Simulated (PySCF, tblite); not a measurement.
# PBr₃: metal-cation adducts, NMR shifts

Wanted: metal-cation adducts, NMR shifts for PBr₃ (`BrP(Br)Br`).

Computed with tblite 0.8.0 and PySCF 2.14.0 and routines of our own; the level stands in each step. Atoms count from 0.

## (1) The starting structure

4 atoms, charge 0, multiplicity 1; geometry from: start built from the parent or by distance geometry.

## (2) Relaxing the molecule with GFN2-xTB

What the job is given:

```
{"job": {"kind": "relax", "xc": "GFN2-xTB", "basis": "xTB"}, "charge": 0, "multiplicity": 1}
Br     2.148600    -0.183900    -0.200000
P     -0.000200     0.025400     0.554300
Br    -0.930700     1.916000    -0.191800
Br    -1.197200    -1.748000    -0.208300
```

Run with:

```
> OMP_NUM_THREADS=1 python redox_run.py task.json out
```

The driver reads the jobs from task.json and runs them one after another.

The program printed:

```text
step      E/eV     max force
  0    -403.96958    1.262
  1    -404.01254    1.092
  2    -404.23631    0.817
  3    -404.25276    0.685
  4    -404.28605    0.215
  5    -404.28774    0.084
  6    -404.28798    0.051
  7    -404.28816    0.028
  8    -404.28822    0.022
  9    -404.28826    0.027
 10    -404.28832    0.029
 11    -404.28839    0.021
 12    -404.28843    0.008
```

Step by step:

| step | energy from step 0 (eV) | largest force (eV/Å) |
| --- | --- | --- |
| 0 | 0.0000 | 1.2616 |
| 1 | -0.0430 | 1.0917 |
| 2 | -0.2667 | 0.8171 |
| 3 | -0.2832 | 0.6851 |
| 4 | -0.3165 | 0.2150 |
| 5 | -0.3182 | 0.0839 |
| 6 | -0.3184 | 0.0509 |
| 7 | -0.3186 | 0.0280 |
| 8 | -0.3186 | 0.0217 |
| 9 | -0.3187 | 0.0270 |
| 10 | -0.3187 | 0.0285 |
| 11 | -0.3188 | 0.0214 |
| 12 | -0.3188 | 0.0081 |

Close pairs (by a distance rule), those that changed most:

| bond | before (Å) | after (Å) | change (Å) |
| --- | --- | --- | --- |
| Br0–P1 | 2.287 | 2.224 | -0.063 |
| P1–Br3 | 2.271 | 2.224 | -0.047 |
| P1–Br2 | 2.235 | 2.223 | -0.012 |

The end geometry stands in the next job.

## (3) Harmonic vibrations with GFN2-xTB

What the job is given:

```
{"job": {"kind": "ir", "xc": "GFN2-xTB", "basis": "xTB"}, "charge": 0, "multiplicity": 1}
Br     1.979095    -0.151178    -0.264861
P      0.004883     0.001239     0.748072
Br    -0.848275     1.789142    -0.261022
Br    -1.115236    -1.629657    -0.267897
```

The program printed:

```text
mode    cm-1     km/mol
  1     106.7      5.56
  2     106.7      5.49
  3     151.6      6.73
  4     366.5      0.11
  5     367.1      0.15
  6     369.6      2.04
ZPE 8.781  H(298)-E 26.864  G(298)-E -77.028 kJ/mol  S 348.46 J/(mol K)
```

Which atoms move in the most intense modes:

| cm⁻¹ | km/mol | atoms |
| --- | --- | --- |
| 107 | 5.6 | Br2 36 %, Br3 32 %, Br0 27 % |
| 107 | 5.5 | Br0 36 %, Br3 32 %, Br2 28 % |
| 152 | 6.7 | Br2 30 %, Br0 30 %, Br3 30 %, P1 11 % |
| 366 | 0.1 | P1 79 %, Br0 11 %, Br3 10 % |
| 367 | 0.1 | P1 79 %, Br2 11 % |
| 370 | 2.0 | P1 77 %, Br2 11 % |

## (4) Geometry optimisation at PBE0-D3(BJ)/def2-SVP

What the job is given:

```
{"job": {"xc": "PBE0", "basis": "def2-SVP", "d3": "d3bj", "grid": 1, "kind": "geom"}, "charge": 0, "multiplicity": 1}
Br     1.979095    -0.151178    -0.264861
P      0.004883     0.001239     0.748072
Br    -0.848275     1.789142    -0.261022
Br    -1.115236    -1.629657    -0.267897
```

The program printed:

```text
step   0  E = -8061.82825809  max force = 0.003602
step   1  E = -8061.82840544  max force = 0.001099
step   2  E = -8061.82842082  max force = 0.000595
step   3  E = -8061.82841145  max force = 0.000481
step   4  E = -8061.82842175  max force = 0.000098
optimisation converged
```

Wall time 39 s (1 thread of Arm Neoverse V1, shared host); peak memory 0.5 GiB.

The steps of the relaxation:

| step | energy from step 0 (eV) | largest force component (eV/Å) |
| --- | --- | --- |
| 0 | 0.0000 | 0.1852 |
| 1 | -0.0040 | 0.0565 |
| 2 | -0.0044 | 0.0306 |
| 3 | -0.0042 | 0.0247 |
| 4 | -0.0045 | 0.0050 |

Distances of close pairs at the start and the end, largest changes first:

| bond | before (Å) | after (Å) | change (Å) |
| --- | --- | --- | --- |
| P1–Br2 | 2.223 | 2.233 | +0.010 |
| Br0–P1 | 2.224 | 2.234 | +0.010 |
| P1–Br3 | 2.224 | 2.233 | +0.009 |

The next job starts from the end point, and lists it.

| at the end point | value |
| --- | --- |
| point group (found at 0.08 Å tolerance) | C3v |
| rotational constants (GHz, main isotopes) | 1.014, 1.010, 0.535 |
| dipole moment (D) | 0.43 |

## (5) Single point (PBr₃): wB97X-D3(BJ)/def2-TZVP

Geometry: PBE0-D3(BJ)/def2-SVP.

What the job is given:

```
{"job": {"kind": "sp", "xc": "wB97X", "basis": "def2-TZVP", "d3": "d3bj", "grid": 2}, "charge": 0, "multiplicity": 1}
Br     2.012401    -0.005701    -0.174947
P     -0.026536     0.003663     0.737990
Br    -0.976189     1.733127    -0.308332
Br    -0.990010    -1.722277    -0.301594
```

The program printed:

```text
coarse grid: 28408 points
cycle   1  E = -8063.5708441797  dE = -2.778e+00  |g| = 6.527e-01  |ddm| = 2.206e+00
cycle   2  E = -8063.5734995566  dE = -2.655e-03  |g| = 6.040e-01  |ddm| = 1.026e+00
cycle   3  E = -8063.6617901331  dE = -8.829e-02  |g| = 1.010e-01  |ddm| = 5.325e-01
cycle   4  E = -8063.6633517378  dE = -1.562e-03  |g| = 1.911e-02  |ddm| = 7.446e-02
cycle   5  E = -8063.6635713758  dE = -2.196e-04  |g| = 4.764e-03  |ddm| = 4.067e-02
cycle   6  E = -8063.6636112638  dE = -3.989e-05  |g| = 1.812e-03  |ddm| = 2.239e-02
cycle   7  E = -8063.6636159160  dE = -4.652e-06  |g| = 5.812e-04  |ddm| = 8.465e-03
final grid: 51152 points
cycle   8  E = -8063.6635708204  dE = -2.800e-07  |g| = 3.693e-04  |ddm| = 1.644e-03
cycle   9  E = -8063.6635708861  dE = -6.564e-08  |g| = 3.253e-04  |ddm| = 7.946e-04
cycle  10  E = -8063.6635709210  dE = -3.488e-08  |g| = 8.343e-05  |ddm| = 3.549e-04
cycle  11  E = -8063.6635709321  dE = -1.118e-08  |g| = 5.029e-05  |ddm| = 3.677e-04
cycle  12  E = -8063.6635709343  dE = -2.117e-09  |g| = 6.706e-06  |ddm| = 2.014e-04
converged SCF energy = -8063.6635709343
```

Run time: 12 s. Hardware: 1 thread of Arm Neoverse V1, shared host; peak memory 0.71 GiB.

## (6) Geometry optimisation with GFN2-xTB

This step treats AlPBr3+, `BrP(Br)Br.[Al+]`.

What the job is given:

```
{"job": {"kind": "relax", "xc": "GFN2-xTB", "basis": "xTB"}, "charge": 1, "multiplicity": 1}
Br     2.028600    -0.011800    -0.180200
P     -0.037300     0.012300     0.715000
Br    -0.958700     1.725500    -0.305100
Br    -0.992500    -1.707700    -0.322200
Al     4.461800    -0.096200    -0.780400
```

The program printed:

```text
step      E/eV     max force
  0    -419.50752    2.668
  1    -419.67309    2.200
  2    -420.04931    0.701
  3    -420.07163    0.979
  4    -420.11003    0.826
  5    -420.14255    0.262
  6    -420.14654    0.210
  7    -420.14977    0.250
  8    -420.15546    0.294
  9    -420.16336    0.301
 10    -420.17149    0.256
 11    -420.17685    0.214
 12    -420.17880    0.114
 13    -420.17920    0.046
 14    -420.17930    0.018
 15    -420.17933    0.019
 16    -420.17935    0.018
 17    -420.17938    0.019
 18    -420.17941    0.014
 19    -420.17942    0.006
```

Along the way:

| step | energy from step 0 (eV) | largest force (eV/Å) |
| --- | --- | --- |
| 0 | 0.0000 | 2.6677 |
| 1 | -0.1656 | 2.2003 |
| 2 | -0.5418 | 0.7005 |
| 3 | -0.5641 | 0.9789 |
| 4 | -0.6025 | 0.8259 |
| 5 | -0.6350 | 0.2621 |
| 6 | -0.6390 | 0.2104 |
| 7 | -0.6422 | 0.2502 |
| 8 | -0.6479 | 0.2942 |
| 9 | -0.6558 | 0.3013 |
| 10 | -0.6640 | 0.2556 |
| 11 | -0.6693 | 0.2136 |
| 12 | -0.6713 | 0.1142 |
| 13 | -0.6717 | 0.0455 |
| 14 | -0.6718 | 0.0179 |
| 15 | -0.6718 | 0.0194 |
| 16 | -0.6718 | 0.0176 |
| 17 | -0.6719 | 0.0193 |
| 18 | -0.6719 | 0.0139 |
| 19 | -0.6719 | 0.0057 |

Close pairs (by a distance rule), those that changed most:

| bond | before (Å) | after (Å) | change (Å) |
| --- | --- | --- | --- |
| Br0–P1 | 2.252 | 2.907 | +0.655 |
| Br0–Al4 | 2.508 | 2.278 | -0.229 |
| P1–Br3 | 2.224 | 2.180 | -0.044 |
| P1–Br2 | 2.197 | 2.180 | -0.017 |

The end geometry stands in the next job.

## (7) Vibrational analysis with GFN2-xTB

What the job is given:

```
{"job": {"kind": "ir", "xc": "GFN2-xTB", "basis": "xTB"}, "charge": 1, "multiplicity": 1}
Br     2.406324    -0.030261    -0.176544
P     -0.327023     0.008316     0.811948
Br    -1.062878     1.720518    -0.318891
Br    -1.092199    -1.686503    -0.326347
Al     4.577734    -0.089867    -0.863176
```

The program printed:

```text
mode    cm-1     km/mol
  1      35.5      2.37
  2      47.0      4.60
  3      73.1      3.92
  4      73.9      4.90
  5     136.6      6.32
  6     173.3      5.11
  7     398.9      1.36
  8     401.1      2.70
  9     426.6      0.37
ZPE 10.563  H(298)-E 34.798  G(298)-E -86.694 kJ/mol  S 407.49 J/(mol K)
```

The strongest bands and the atoms that carry them (share of the mass-weighted mode):

| cm⁻¹ | km/mol | atoms |
| --- | --- | --- |
| 36 | 2.4 | Al4 41 %, Br2 28 %, Br3 27 % |
| 47 | 4.6 | Al4 45 %, Br0 31 %, Br3 11 %, Br2 10 % |
| 73 | 3.9 | Br0 54 %, Br2 20 %, Al4 20 % |
| 74 | 4.9 | Br0 54 %, Br3 20 %, Al4 19 % |
| 137 | 6.3 | Br2 44 %, Br3 44 %, P1 11 % |
| 173 | 5.1 | P1 85 %, Br0 11 % |
| 399 | 1.4 | P1 74 %, Br3 15 %, Br2 11 % |
| 401 | 2.7 | P1 76 %, Br2 14 % |

## (8) Optimising the geometry at PBE0-D3(BJ)/def2-SVP

This step treats AlPBr₃+, `BrP(Br)Br.[Al+]`.

What the job is given:

```
{"job": {"xc": "PBE0", "basis": "def2-SVP", "d3": "d3bj", "grid": 1, "kind": "geom"}, "charge": 1, "multiplicity": 1}
Br     2.406324    -0.030261    -0.176544
P     -0.327023     0.008316     0.811948
Br    -1.062878     1.720518    -0.318891
Br    -1.092199    -1.686503    -0.326347
Al     4.577734    -0.089867    -0.863176
```

The program printed:

```text
step   0  E = -8303.79409642  max force = 0.029593
step   1  E = -8303.79996107  max force = 0.013866
step   2  E = -8303.80114656  max force = 0.007769
step   3  E = -8303.80181030  max force = 0.002506
step   4  E = -8303.80189699  max force = 0.000631
step   5  E = -8303.80190797  max force = 0.000230
optimisation converged
```

Run time: 73 s. Hardware: 1 thread of Arm Neoverse V1, shared host; peak memory 0.63 GiB.

The steps of the relaxation:

| step | energy from step 0 (eV) | largest force component (eV/Å) |
| --- | --- | --- |
| 0 | 0.0000 | 1.5217 |
| 1 | -0.1596 | 0.7130 |
| 2 | -0.1918 | 0.3995 |
| 3 | -0.2099 | 0.1289 |
| 4 | -0.2123 | 0.0324 |
| 5 | -0.2126 | 0.0118 |

Distances of close pairs at the start and the end, largest changes first:

| bond | before (Å) | after (Å) | change (Å) |
| --- | --- | --- | --- |
| Br0–P1 | 2.907 | 2.562 | -0.345 |
| Br0–Al4 | 2.278 | 2.524 | +0.246 |
| P1–Br3 | 2.180 | 2.170 | -0.010 |
| P1–Br2 | 2.180 | 2.170 | -0.010 |

The final coordinates are the input of the step that follows.

| at the end point | value |
| --- | --- |
| point group (found at 0.08 Å tolerance) | Cs |
| rotational constants (GHz, main isotopes) | 1.005, 0.462, 0.334 |

## (9) Single point (AlPBr₃+): wB97X-D3(BJ)/def2-TZVP

Geometry: PBE0-D3(BJ)/def2-SVP.

What the job is given:

```
{"job": {"kind": "sp", "xc": "wB97X", "basis": "def2-TZVP", "d3": "d3bj", "grid": 2}, "charge": 1, "multiplicity": 1}
Br     2.197497    -0.058278    -0.106572
P     -0.217065    -0.065366     0.749746
Br    -0.942977     1.773319    -0.144782
Br    -1.044569    -1.626185    -0.510311
Al     4.598034    -0.088770    -0.885045
```

The program printed:

```text
coarse grid: 34760 points
cycle   1  E = -8305.7378528025  dE = -2.542e+00  |g| = 6.759e-01  |ddm| = 2.298e+00
cycle   2  E = -8305.7628184782  dE = -2.497e-02  |g| = 5.850e-01  |ddm| = 1.154e+00
cycle   3  E = -8305.8423720555  dE = -7.955e-02  |g| = 1.242e-01  |ddm| = 5.483e-01
cycle   4  E = -8305.8454534007  dE = -3.081e-03  |g| = 2.204e-02  |ddm| = 1.017e-01
cycle   5  E = -8305.8456713790  dE = -2.180e-04  |g| = 6.023e-03  |ddm| = 4.170e-02
cycle   6  E = -8305.8456985216  dE = -2.714e-05  |g| = 2.615e-03  |ddm| = 1.398e-02
cycle   7  E = -8305.8457047919  dE = -6.270e-06  |g| = 7.443e-04  |ddm| = 7.450e-03
final grid: 63040 points
cycle   8  E = -8305.8456217990  dE = -6.124e-07  |g| = 4.578e-04  |ddm| = 2.002e-03
cycle   9  E = -8305.8456219450  dE = -1.460e-07  |g| = 3.166e-04  |ddm| = 1.002e-03
cycle  10  E = -8305.8456219770  dE = -3.204e-08  |g| = 1.147e-04  |ddm| = 3.342e-04
cycle  11  E = -8305.8456219993  dE = -2.224e-08  |g| = 2.586e-05  |ddm| = 5.904e-04
cycle  12  E = -8305.8456219996  dE = -3.456e-10  |g| = 8.643e-06  |ddm| = 4.747e-05
converged SCF energy = -8305.8456219996
```

Run time: 20 s. Hardware: 1 thread of Arm Neoverse V1, shared host; peak memory 1 GiB.

## (10) Relaxing the molecule with GFN2-xTB

This step treats AlPBr₃+, `BrP(Br)Br.[Al+]`.

What the job is given:

```
{"job": {"kind": "relax", "xc": "GFN2-xTB", "basis": "xTB"}, "charge": 1, "multiplicity": 1}
Br     2.028600    -0.011800    -0.180200
P     -0.037300     0.012300     0.715000
Br    -0.958700     1.725500    -0.305100
Br    -0.992500    -1.707700    -0.322200
Al     0.067100    -0.249300     3.128400
```

The program printed:

```text
step      E/eV     max force
  0    -418.73644    1.344
  1    -418.77258    0.957
  2    -418.82703    0.351
  3    -418.83294    0.284
  4    -418.84061    0.239
  5    -418.84314    0.154
  6    -418.84425    0.103
  7    -418.84523    0.135
  8    -418.84766    0.221
  9    -418.85473    0.388
 10    -418.87950    0.954
 11    -418.89840    1.407
 12    -418.95056    1.366
 13    -419.06831    1.284
 14    -419.12258    1.585
 15    -419.18906    1.134
 16    -419.22192    0.685
 17    -419.27479    0.646
 18    -419.32461    0.885
 19    -419.35438    0.694
 20    -419.40001    0.432
 21    -419.41949    0.337
 22    -419.43679    0.262
 23    -419.44284    0.204
 24    -419.44650    0.188
 25    -419.44907    0.163
 26    -419.45097    0.132
 27    -419.45264    0.118
 28    -419.45400    0.130
 29    -419.45542    0.139
 30    -419.45708    0.113
 31    -419.45846    0.088
 32    -419.45932    0.079
 33    -419.45988    0.080
 34    -419.46054    0.090
 35    -419.46195    0.095
 36    -419.46471    0.103
 37    -419.46798    0.072
 38    -419.46959    0.045
 39    -419.47014    0.031
 40    -419.47031    0.029
 41    -419.47036    0.020
 42    -419.47038    0.010
```

Relaxation path: (not every step is listed)

| step | energy from step 0 (eV) | largest force (eV/Å) |
| --- | --- | --- |
| 0 | 0.0000 | 1.3438 |
| 1 | -0.0361 | 0.9565 |
| 2 | -0.0906 | 0.3515 |
| 3 | -0.0965 | 0.2838 |
| 4 | -0.1042 | 0.2385 |
| 5 | -0.1067 | 0.1538 |
| 6 | -0.1078 | 0.1034 |
| 7 | -0.1088 | 0.1352 |
| 8 | -0.1112 | 0.2208 |
| 10 | -0.1431 | 0.9538 |
| 12 | -0.2141 | 1.3663 |
| 14 | -0.3861 | 1.5848 |
| 16 | -0.4855 | 0.6846 |
| 18 | -0.5882 | 0.8850 |
| 20 | -0.6636 | 0.4315 |
| 22 | -0.7003 | 0.2616 |
| 24 | -0.7101 | 0.1880 |
| 26 | -0.7145 | 0.1316 |
| 28 | -0.7176 | 0.1305 |
| 30 | -0.7206 | 0.1134 |
| 32 | -0.7229 | 0.0793 |
| 34 | -0.7241 | 0.0900 |
| 36 | -0.7283 | 0.1026 |
| 37 | -0.7315 | 0.0716 |
| 38 | -0.7331 | 0.0446 |
| 39 | -0.7337 | 0.0314 |
| 40 | -0.7339 | 0.0292 |
| 41 | -0.7339 | 0.0195 |
| 42 | -0.7339 | 0.0097 |

Close pairs (by a distance rule), those that changed most:

| bond | before (Å) | after (Å) | change (Å) |
| --- | --- | --- | --- |
| Br0–Al4 | 3.854 | 2.458 | -1.396 |
| P1–Al4 | 2.430 | 2.777 | +0.347 |
| Br0–P1 | 2.252 | 2.530 | +0.278 |
| P1–Br3 | 2.224 | 2.194 | -0.030 |
| P1–Br2 | 2.197 | 2.194 | -0.002 |

The final coordinates are the input of the step that follows.

## (11) Harmonic vibrations with GFN2-xTB

What the job is given:

```
{"job": {"kind": "ir", "xc": "GFN2-xTB", "basis": "xTB"}, "charge": 1, "multiplicity": 1}
Br     1.914368     0.080729     0.683998
P     -0.597648     0.377025     0.708033
Br    -0.883287     1.718877    -1.004638
Br    -1.211302    -1.578987    -0.074245
Al     0.885083    -0.828540     2.722627
```

The program printed:

```text
mode    cm-1     km/mol
  1      44.3      1.34
  2      55.5      3.85
  3      74.5      2.17
  4      93.6      1.63
  5     132.4     13.46
  6     188.6     13.09
  7     297.1      8.10
  8     368.9      2.85
  9     379.1      2.11
ZPE 9.774  H(298)-E 34.261  G(298)-E -86.723 kJ/mol  S 405.78 J/(mol K)
```

Which atoms move in the most intense modes:

| cm⁻¹ | km/mol | atoms |
| --- | --- | --- |
| 56 | 3.9 | Al4 52 %, Br0 21 %, Br3 13 % |
| 74 | 2.2 | Br0 43 %, Br2 42 %, Br3 10 % |
| 94 | 1.6 | Br0 42 %, Br3 24 %, Al4 21 % |
| 132 | 13.5 | Br2 43 %, Br3 41 %, P1 12 % |
| 189 | 13.1 | P1 63 %, Al4 25 % |
| 297 | 8.1 | Al4 55 %, Br0 29 %, P1 16 % |
| 369 | 2.9 | P1 75 %, Br2 22 % |
| 379 | 2.1 | P1 75 %, Br3 22 % |

## (12) Relaxing the molecule at PBE0-D3(BJ)/def2-SVP

This step treats AlPBr3+, `BrP(Br)Br.[Al+]`.

What the job is given:

```
{"job": {"xc": "PBE0", "basis": "def2-SVP", "d3": "d3bj", "grid": 1, "kind": "geom"}, "charge": 1, "multiplicity": 1}
Br     1.914368     0.080729     0.683998
P     -0.597648     0.377025     0.708033
Br    -0.883287     1.718877    -1.004638
Br    -1.211302    -1.578987    -0.074245
Al     0.885083    -0.828540     2.722627
```

The program printed:

```text
step   0  E = -8303.79191713  max force = 0.021123
step   1  E = -8303.79760136  max force = 0.014025
step   2  E = -8303.80058269  max force = 0.006679
step   3  E = -8303.80237752  max force = 0.001851
step   4  E = -8303.80282954  max force = 0.000967
step   5  E = -8303.80306262  max force = 0.003147
step   6  E = -8303.80319100  max force = 0.002640
step   7  E = -8303.80341063  max force = 0.001735
step   8  E = -8303.80356459  max force = 0.002548
step   9  E = -8303.80374685  max force = 0.002199
step  10  E = -8303.80396139  max force = 0.001007
step  11  E = -8303.80404895  max force = 0.000315
step  12  E = -8303.80405700  max force = 0.000416
optimisation converged
```

It took 2.6 min on 1 thread of Arm Neoverse V1, shared host; peak memory 0.65 GiB.

Step by step:

| step | energy from step 0 (eV) | largest force component (eV/Å) |
| --- | --- | --- |
| 0 | 0.0000 | 1.0862 |
| 1 | -0.1547 | 0.7212 |
| 2 | -0.2358 | 0.3434 |
| 3 | -0.2846 | 0.0952 |
| 4 | -0.2969 | 0.0497 |
| 5 | -0.3033 | 0.1618 |
| 6 | -0.3068 | 0.1358 |
| 7 | -0.3128 | 0.0892 |
| 8 | -0.3169 | 0.1310 |
| 9 | -0.3219 | 0.1131 |
| 10 | -0.3277 | 0.0518 |
| 11 | -0.3301 | 0.0162 |
| 12 | -0.3303 | 0.0214 |

Close pairs (by a distance rule), those that changed most:

| bond | before (Å) | after (Å) | change (Å) |
| --- | --- | --- | --- |
| P1–Al4 | 2.777 | 4.191 | +1.414 |
| Br0–Al4 | 2.458 | 2.675 | +0.217 |
| Br0–P1 | 2.530 | 2.458 | -0.071 |
| P1–Br3 | 2.194 | 2.176 | -0.018 |
| P1–Br2 | 2.194 | 2.178 | -0.016 |

The final coordinates are the input of the step that follows.

| at the end point | value |
| --- | --- |
| point group (found at 0.08 Å tolerance) | C1 |
| rotational constants (GHz, main isotopes) | 0.937, 0.512, 0.366 |

## (13) Single point (AlPBr3+): wB97X-D3(BJ)/def2-TZVP

Geometry: PBE0-D3(BJ)/def2-SVP.

What the job is given:

```
{"job": {"kind": "sp", "xc": "wB97X", "basis": "def2-TZVP", "d3": "d3bj", "grid": 2}, "charge": 1, "multiplicity": 1}
Br     1.383304    -0.289149     0.972112
P     -0.975023     0.061940     0.372845
Br    -0.725064     1.690759    -1.051205
Br    -1.256996    -1.700777    -0.872068
Al     1.680996     0.006348     3.614076
```

The program printed:

```text
coarse grid: 34760 points
cycle   1  E = -8305.7289486444  dE = -2.543e+00  |g| = 7.050e-01  |ddm| = 2.293e+00
cycle   2  E = -8305.7440940679  dE = -1.515e-02  |g| = 6.544e-01  |ddm| = 1.227e+00
cycle   3  E = -8305.8483060477  dE = -1.042e-01  |g| = 1.193e-01  |ddm| = 5.804e-01
cycle   4  E = -8305.8505552659  dE = -2.249e-03  |g| = 2.428e-02  |ddm| = 9.376e-02
cycle   5  E = -8305.8508125999  dE = -2.573e-04  |g| = 5.743e-03  |ddm| = 4.544e-02
cycle   6  E = -8305.8508455117  dE = -3.291e-05  |g| = 2.394e-03  |ddm| = 1.556e-02
cycle   7  E = -8305.8508535459  dE = -8.034e-06  |g| = 8.198e-04  |ddm| = 8.956e-03
final grid: 63040 points
cycle   8  E = -8305.8508254223  dE = -9.482e-07  |g| = 4.670e-04  |ddm| = 2.700e-03
cycle   9  E = -8305.8508256968  dE = -2.744e-07  |g| = 2.923e-04  |ddm| = 1.371e-03
cycle  10  E = -8305.8508257713  dE = -7.453e-08  |g| = 1.637e-04  |ddm| = 6.562e-04
cycle  11  E = -8305.8508258215  dE = -5.026e-08  |g| = 7.144e-05  |ddm| = 9.515e-04
cycle  12  E = -8305.8508258237  dE = -2.128e-09  |g| = 1.242e-05  |ddm| = 1.488e-04
converged SCF energy = -8305.8508258237
```

It took 22 s on 1 thread of Arm Neoverse V1, shared host; peak memory 1 GiB.

(Continued in part 2 of 3.)
